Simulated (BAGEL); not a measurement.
# GeN2H4 (SMILES [NH2][Ge][NH2]), step by step

Wanted: the energy (HF/def2-SV(P)), then a single-point energy (NEVPT2(2,2)/def2-SV(P)), then the energy (CASPT2(2,2)/def2-SV(P)) of GeN2H4. 

Program for the calculation: BAGEL 1.2.2.

**1. The system as given**

The species is GeN2H4 (7 atoms), meant as a singlet with charge 0. As SMILES, `[NH2][Ge][NH2]`. The coordinates come from a PBE0-D4/def2-TZVP relaxation. This is one conformer, not always the lowest.

Bond lengths: N1–Ge2 1.827 Å, Ge2–N3 1.827 Å, N1–H4 1.006 Å, N1–H5 1.008 Å, N3–H6 1.008 Å, N3–H7 1.006 Å. Angles: N1–Ge2–N3 97.3°, Ge2–N1–H4 120.9°, Ge2–N1–H5 126.9°, Ge2–N3–H6 126.9°, Ge2–N3–H7 120.9°, H4–N1–H5 112.3°, H6–N3–H7 112.3°.

**2. The energy at HF/def2-SV(P) (density fitting with svp-jkfit) (run 1)**

Contents of hf.json:

```json
{ "bagel": [

{
  "title": "molecule",
  "basis": "def2-sv_p_.json",
  "df_basis": "svp-jkfit",
  "geometry": [
    { "atom": "N", "xyz": [ -2.22935715,  0.17403244, -1.29241015 ] },
    { "atom": "Ge", "xyz": [ -0.13176115, -2.33873639, -0.19372338 ] },
    { "atom": "N", "xyz": [  2.25760856, -0.31181615,  1.25664142 ] },
    { "atom": "H", "xyz": [ -3.83595506, -0.23432604, -2.22307381 ] },
    { "atom": "H", "xyz": [ -1.98010228,  2.04977459, -1.07074528 ] },
    { "atom": "H", "xyz": [  2.25175041,  1.59208292,  1.32693923 ] },
    { "atom": "H", "xyz": [  3.78318446, -1.05958078,  2.10985276 ] }
  ]
},
{ "title": "hf" },
{ "title": "print", "file": "orbitals.molden", "orbitals": "true" }

]}
```

The basis set def2-SV(P) is read from a file made from the Basis Set Exchange's data (not shown).

Started as:

```
$ BAGEL_NUM_THREADS=1 BAGEL hf.json > hf.out
```

What it wrote:

```text
* using 1 threads per process

  ===============================================================
  ===============================================================

  *** Geometry ***

  { "atom" : "N", "xyz" : [     -2.229357,      0.174032,     -1.292410 ] },
  { "atom" : "Ge", "xyz" : [     -0.131761,     -2.338736,     -0.193723 ] },
  { "atom" : "N", "xyz" : [      2.257609,     -0.311816,      1.256641 ] },
  { "atom" : "H", "xyz" : [     -3.835955,     -0.234326,     -2.223074 ] },
  { "atom" : "H", "xyz" : [     -1.980102,      2.049775,     -1.070745 ] },
  { "atom" : "H", "xyz" : [      2.251750,      1.592083,      1.326939 ] },
  { "atom" : "H", "xyz" : [      3.783184,     -1.059581,      2.109853 ] },

  Number of auxiliary basis functions:      492

  Since a DF basis is specified, we compute 2- and 3-index integrals:
    o Being stored without compression. Storage requirement is 0.018 GB

  Number of basis functions:       68
  Number of electrons      :       50

    * METHOD: MOLECULE                             0.17

  *** RHF ***

  === Nuclear Repulsion ===
   186.5226031482

      * DIIS with orbital gradients will be used.

  === RHF iteration (def2-sv_p_.json) ===
      0      -2185.98561442          0.02485535           0.04
      1      -2186.14730406          0.01682288           0.04
      2      -2186.24538618          0.00147721           0.04
      3      -2186.24701470          0.00043962           0.04
      4      -2186.24710176          0.00012144           0.04
      5      -2186.24711544          0.00003447           0.04
      6      -2186.24711688          0.00000919           0.04
      7      -2186.24711698          0.00000275           0.04
      8      -2186.24711699          0.00000092           0.04
      9      -2186.24711699          0.00000035           0.04
     10      -2186.24711699          0.00000008           0.04
     11      -2186.24711699          0.00000003           0.04
     12      -2186.24711699          0.00000001           0.04
     13      -2186.24711699          0.00000000           0.04
    * SCF iteration converged.

    * Permanent dipole moment:
           (   -0.037357,    -0.609935,    -0.050523) a.u.

    * METHOD: HF                                   0.65

    * METHOD: PRINT                                0.00

  ===============================================================
```

It took 1.1 s on 1 thread of Intel Xeon 6975P-C (Granite Rapids), shared host; peak memory 0.15 GiB.

**3. A single-point energy at NEVPT2(2,2)/def2-SV(P) (density fitting with svp-jkfit) (run 2)**

Contents of nevpt2.json:

```json
{ "bagel": [

{
  "title": "molecule",
  "basis": "def2-sv_p_.json",
  "df_basis": "svp-jkfit",
  "angstrom": "false",
  "geometry": [
    { "atom": "N", "xyz": [    -2.22935715,     0.17403244,    -1.29241015 ] },
    { "atom": "Ge", "xyz": [    -0.13176115,    -2.33873639,    -0.19372338 ] },
    { "atom": "N", "xyz": [     2.25760856,    -0.31181615,     1.25664142 ] },
    { "atom": "H", "xyz": [    -3.83595506,    -0.23432604,    -2.22307381 ] },
    { "atom": "H", "xyz": [    -1.98010228,     2.04977459,    -1.07074528 ] },
    { "atom": "H", "xyz": [     2.25175041,     1.59208292,     1.32693923 ] },
    { "atom": "H", "xyz": [     3.78318446,    -1.05958078,     2.10985276 ] }
  ]
},

{ "title": "hf" },

{ "title": "nevpt2", "nstate": 1, "nact": 2, "nclosed": 24, "active": [18, 30], "maxiter": 200, "natocc": "true", "ncore": 11 },

{ "title": "print", "file": "orbitals.molden", "orbitals": "true" }

]}
```

The basis set def2-SV(P) is read from a file made from the Basis Set Exchange's data (not shown).

Started as:

```
$ BAGEL_NUM_THREADS=1 BAGEL nevpt2.json > nevpt2.out
```

What it wrote:

```text
* using 1 threads per process

  ===============================================================
  ===============================================================

  *** Geometry ***

  { "atom" : "N", "xyz" : [     -2.229357,      0.174032,     -1.292410 ] },
  { "atom" : "Ge", "xyz" : [     -0.131761,     -2.338736,     -0.193723 ] },
  { "atom" : "N", "xyz" : [      2.257609,     -0.311816,      1.256641 ] },
  { "atom" : "H", "xyz" : [     -3.835955,     -0.234326,     -2.223074 ] },
  { "atom" : "H", "xyz" : [     -1.980102,      2.049775,     -1.070745 ] },
  { "atom" : "H", "xyz" : [      2.251750,      1.592083,      1.326939 ] },
  { "atom" : "H", "xyz" : [      3.783184,     -1.059581,      2.109853 ] },

  Number of auxiliary basis functions:      492

  Since a DF basis is specified, we compute 2- and 3-index integrals:
    o Being stored without compression. Storage requirement is 0.018 GB

  Number of basis functions:       68
  Number of electrons      :       50

    * METHOD: MOLECULE                             0.22

  *** RHF ***

  === Nuclear Repulsion ===
   186.5226031482

      * DIIS with orbital gradients will be used.

  === RHF iteration (def2-sv_p_.json) ===
      0      -2185.98561442          0.02485535           0.04
      1      -2186.14730406          0.01682288           0.04
      2      -2186.24538618          0.00147721           0.04
      3      -2186.24701470          0.00043962           0.04
      4      -2186.24710176          0.00012144           0.04
      5      -2186.24711544          0.00003447           0.04
      6      -2186.24711688          0.00000919           0.04
      7      -2186.24711698          0.00000275           0.04
      8      -2186.24711699          0.00000092           0.04
      9      -2186.24711699          0.00000035           0.04
     10      -2186.24711699          0.00000008           0.04
     11      -2186.24711699          0.00000003           0.04
     12      -2186.24711699          0.00000001           0.04
     13      -2186.24711699          0.00000000           0.04
    * SCF iteration converged.

    * Permanent dipole moment:
           (   -0.037357,    -0.609935,    -0.050523) a.u.

    * METHOD: HF                                   0.73

    * freezing 11 orbitals
  ---------------------------
      CASSCF calculation
  ---------------------------

    ==== Active orbitals : =====
         Orbital 18
         Orbital 30
    ============================

    * nstate   :      1
    * nclosed  :     24
    * nact     :      2
    * nvirt    :     42
  === CASSCF iteration (def2-sv_p_.json) ===

    * Using the second-order algorithm

      0  0     -2186.24716404     1.30e-05      0.01

      1  0     -2186.24745145     6.30e-05      0.16

      2  0     -2186.25009119     1.56e-04      0.18

      3  0     -2186.25078415     2.98e-04      0.23

      4  0     -2186.25132105     4.58e-05      0.22

      5  0     -2186.25133805     4.22e-06      0.23

      6  0     -2186.25133822     8.68e-07      0.22

      7  0     -2186.25133822     1.99e-07      0.22

      8  0     -2186.25133822     4.66e-08      0.21

      9  0     -2186.25133822     1.05e-08      0.21

     10  0     -2186.25133822     2.33e-09      0.18

    * Second-order optimization converged. *

     guess   0:   closed 1.                   open ..

  === FCI iteration ===

      0  0     -2186.24711002     4.91e-02      0.00
      1  0     -2186.25133809     2.01e-04      0.00
      2  0 *   -2186.25133822     1.00e-15      0.00

     * ci vector, state   0, <S^2> = 0.0000
       2.     0.9990742303

  === DF-NEVPT2 calculation ===

    * 3-index integral transformation done
    * assembly done

      NEVPT2 correlation energy:   -0.5277896489      0.09

          (+0)     -0.4233779309
          (+0)'    -0.0308611029
          (+1)     -0.0181685956
          (+1)'    -0.0000000000
          (+2)     -0.0019513214
          (-1)     -0.0484314040
          (-1)'     0.0000000000
          (-2)     -0.0049992941

      NEVPT2 total energy:       -2186.7791278727

    * METHOD: NEVPT2                               2.33

    * METHOD: PRINT                                0.00

  ===============================================================
```

Wall time 3.6 s (1 thread of Intel Xeon 6975P-C (Granite Rapids), shared host); peak memory 0.15 GiB.

**4. The energy at CASPT2(2,2)/def2-SV(P) (density fitting with svp-jkfit) (run 3)**

Contents of caspt2.json:

```json
{ "bagel": [

{
  "title": "molecule",
  "basis": "def2-sv_p_.json",
  "df_basis": "svp-jkfit",
  "angstrom": false,
  "geometry": [
    { "atom": "N", "xyz": [ -2.22935715,  0.17403244, -1.29241015 ] },
    { "atom": "Ge", "xyz": [ -0.13176115, -2.33873639, -0.19372338 ] },
    { "atom": "N", "xyz": [  2.25760856, -0.31181615,  1.25664142 ] },
    { "atom": "H", "xyz": [ -3.83595506, -0.23432604, -2.22307381 ] },
    { "atom": "H", "xyz": [ -1.98010228,  2.04977459, -1.07074528 ] },
    { "atom": "H", "xyz": [  2.25175041,  1.59208292,  1.32693923 ] },
    { "atom": "H", "xyz": [  3.78318446, -1.05958078,  2.10985276 ] }
  ]
},
{
  "title": "hf"
},
{
  "title": "casscf",
  "nstate": 1,
  "nact": 2,
  "nclosed": 24,
  "active": [18, 30],
  "maxiter": 200,
  "natocc": true
},
{
  "title": "print",
  "file": "orbitals.molden",
  "orbitals": true
},
{
  "title": "smith",
  "method": "caspt2",
  "ms": true,
  "xms": true,
  "sssr": true,
  "shift": 0.2,
  "shift_imag": true,
  "ncore": 11
}

]}
```

The basis set def2-SV(P) is read from a file made from the Basis Set Exchange's data (not shown).

Started as:

```
$ BAGEL_NUM_THREADS=1 BAGEL caspt2.json > caspt2.out
```

What it wrote:

```text
* using 1 threads per process

  ===============================================================
  ===============================================================

  *** Geometry ***

  { "atom" : "N", "xyz" : [     -2.229357,      0.174032,     -1.292410 ] },
  { "atom" : "Ge", "xyz" : [     -0.131761,     -2.338736,     -0.193723 ] },
  { "atom" : "N", "xyz" : [      2.257609,     -0.311816,      1.256641 ] },
  { "atom" : "H", "xyz" : [     -3.835955,     -0.234326,     -2.223074 ] },
  { "atom" : "H", "xyz" : [     -1.980102,      2.049775,     -1.070745 ] },
  { "atom" : "H", "xyz" : [      2.251750,      1.592083,      1.326939 ] },
  { "atom" : "H", "xyz" : [      3.783184,     -1.059581,      2.109853 ] },

  Number of auxiliary basis functions:      492

  Since a DF basis is specified, we compute 2- and 3-index integrals:
    o Being stored without compression. Storage requirement is 0.018 GB

  Number of basis functions:       68
  Number of electrons      :       50

    * METHOD: MOLECULE                             0.15

  *** RHF ***

  === Nuclear Repulsion ===
   186.5226031482

      * DIIS with orbital gradients will be used.

  === RHF iteration (def2-sv_p_.json) ===
      0      -2185.98561442          0.02485535           0.05
      1      -2186.14730406          0.01682288           0.04
      2      -2186.24538618          0.00147721           0.04
      3      -2186.24701470          0.00043962           0.04
      4      -2186.24710176          0.00012144           0.04
      5      -2186.24711544          0.00003447           0.04
      6      -2186.24711688          0.00000919           0.04
      7      -2186.24711698          0.00000275           0.04
      8      -2186.24711699          0.00000092           0.04
      9      -2186.24711699          0.00000035           0.04
     10      -2186.24711699          0.00000008           0.04
     11      -2186.24711699          0.00000003           0.04
     12      -2186.24711699          0.00000001           0.04
     13      -2186.24711699          0.00000000           0.04
    * SCF iteration converged.

    * Permanent dipole moment:
           (   -0.037357,    -0.609935,    -0.050523) a.u.

    * METHOD: HF                                   0.70

  ---------------------------
      CASSCF calculation
  ---------------------------

    ==== Active orbitals : =====
         Orbital 18
         Orbital 30
    ============================

    * nstate   :      1
    * nclosed  :     24
    * nact     :      2
    * nvirt    :     42
  === CASSCF iteration (def2-sv_p_.json) ===

    * Using the second-order algorithm

      0  0     -2186.24716404     1.30e-05      0.01

      1  0     -2186.24745145     6.30e-05      0.15

      2  0     -2186.25009119     1.56e-04      0.18

      3  0     -2186.25078415     2.98e-04      0.23

      4  0     -2186.25132105     4.58e-05      0.21

      5  0     -2186.25133805     4.22e-06      0.22

      6  0     -2186.25133822     8.68e-07      0.22

      7  0     -2186.25133822     1.99e-07      0.24

      8  0     -2186.25133822     4.66e-08      0.21

      9  0     -2186.25133822     1.05e-08      0.21

     10  0     -2186.25133822     2.33e-09      0.19

    * Second-order optimization converged. *

     guess   0:   closed 1.                   open ..

  === FCI iteration ===

      0  0     -2186.24711002     4.91e-02      0.00
      1  0     -2186.25133809     2.01e-04      0.00
      2  0 *   -2186.25133822     1.00e-15      0.00

     * ci vector, state   0, <S^2> = 0.0000
       2.     0.9990742303

    * METHOD: CASSCF                               2.17

    * METHOD: PRINT                                0.00

  === SMITH program ===

    * freezing 11 orbitals

    * Approximate memory requirement for SMITH calulation per MPI process:
      o Storage requirement for T-amplitude, lambda, and residual is 0.01 GB
      o Storage requirement for MO integrals is 0.00 GB
    * Calculating and saving rdm4f

    * Zeroth order energy : state  0       -1.3585797267

    * CASPT2 iteration is performed using orthogonal basis

      -------------------------------------------  CASPT2 iteration  ---------------------------------------------------
       #      aibj      arbs      arbi      airj      risj      airs      arst      rist         Etot      error   time
      ------------------------------------------------------------------------------------------------------------------

       0  -0.42239  -0.00558  -0.04886  -0.01810  -0.00212  -0.02697  -0.00000  -0.00000   -0.5240287  0.0025841   0.05
       1  -0.42282  -0.00565  -0.04914  -0.01853  -0.00223  -0.02771  -0.00000  -0.00000   -0.5260745  0.0004202   0.04
       2  -0.42284  -0.00565  -0.04910  -0.01856  -0.00223  -0.02777  -0.00000  -0.00000   -0.5261491  0.0000811   0.04
       3  -0.42284  -0.00565  -0.04910  -0.01855  -0.00224  -0.02778  -0.00000  -0.00000   -0.5261511  0.0000163   0.04
       4  -0.42284  -0.00565  -0.04910  -0.01855  -0.00224  -0.02778  -0.00000  -0.00000   -0.5261512  0.0000040   0.04
       5  -0.42284  -0.00565  -0.04910  -0.01855  -0.00224  -0.02778  -0.00000  -0.00000   -0.5261512  0.0000008   0.05

      ------------------------------------------------------------------------------------------------------------------

    * CASPT2 energy : state  0    -2186.7799384045
        w/o shift correction      -2186.7774894691
        reference weight              0.8651703295

    * METHOD: SMITH                                0.39

  ===============================================================
```

Run time: 3.9 s. Hardware: 1 thread of Intel Xeon 6975P-C (Granite Rapids), shared host; peak memory 0.15 GiB.

**5. Outcome**

| quantity | value |
| --- | --- |
| run 1, HF/def2-SV(P): total energy | -2186.24712 Eh |
| run 1, HF/def2-SV(P): dipole moment | 1.56 D |
| run 1, HF/def2-SV(P): HOMO energy | -9.14 eV |
| run 1, HF/def2-SV(P): LUMO energy | 2.69 eV |
| run 1, HF/def2-SV(P): HOMO–LUMO gap | 11.83 eV |
| run 2, NEVPT2(2,2)/def2-SV(P): total energy | -2186.77913 Eh |
| run 3, CASPT2(2,2)/def2-SV(P): total energy | -2186.77994 Eh |
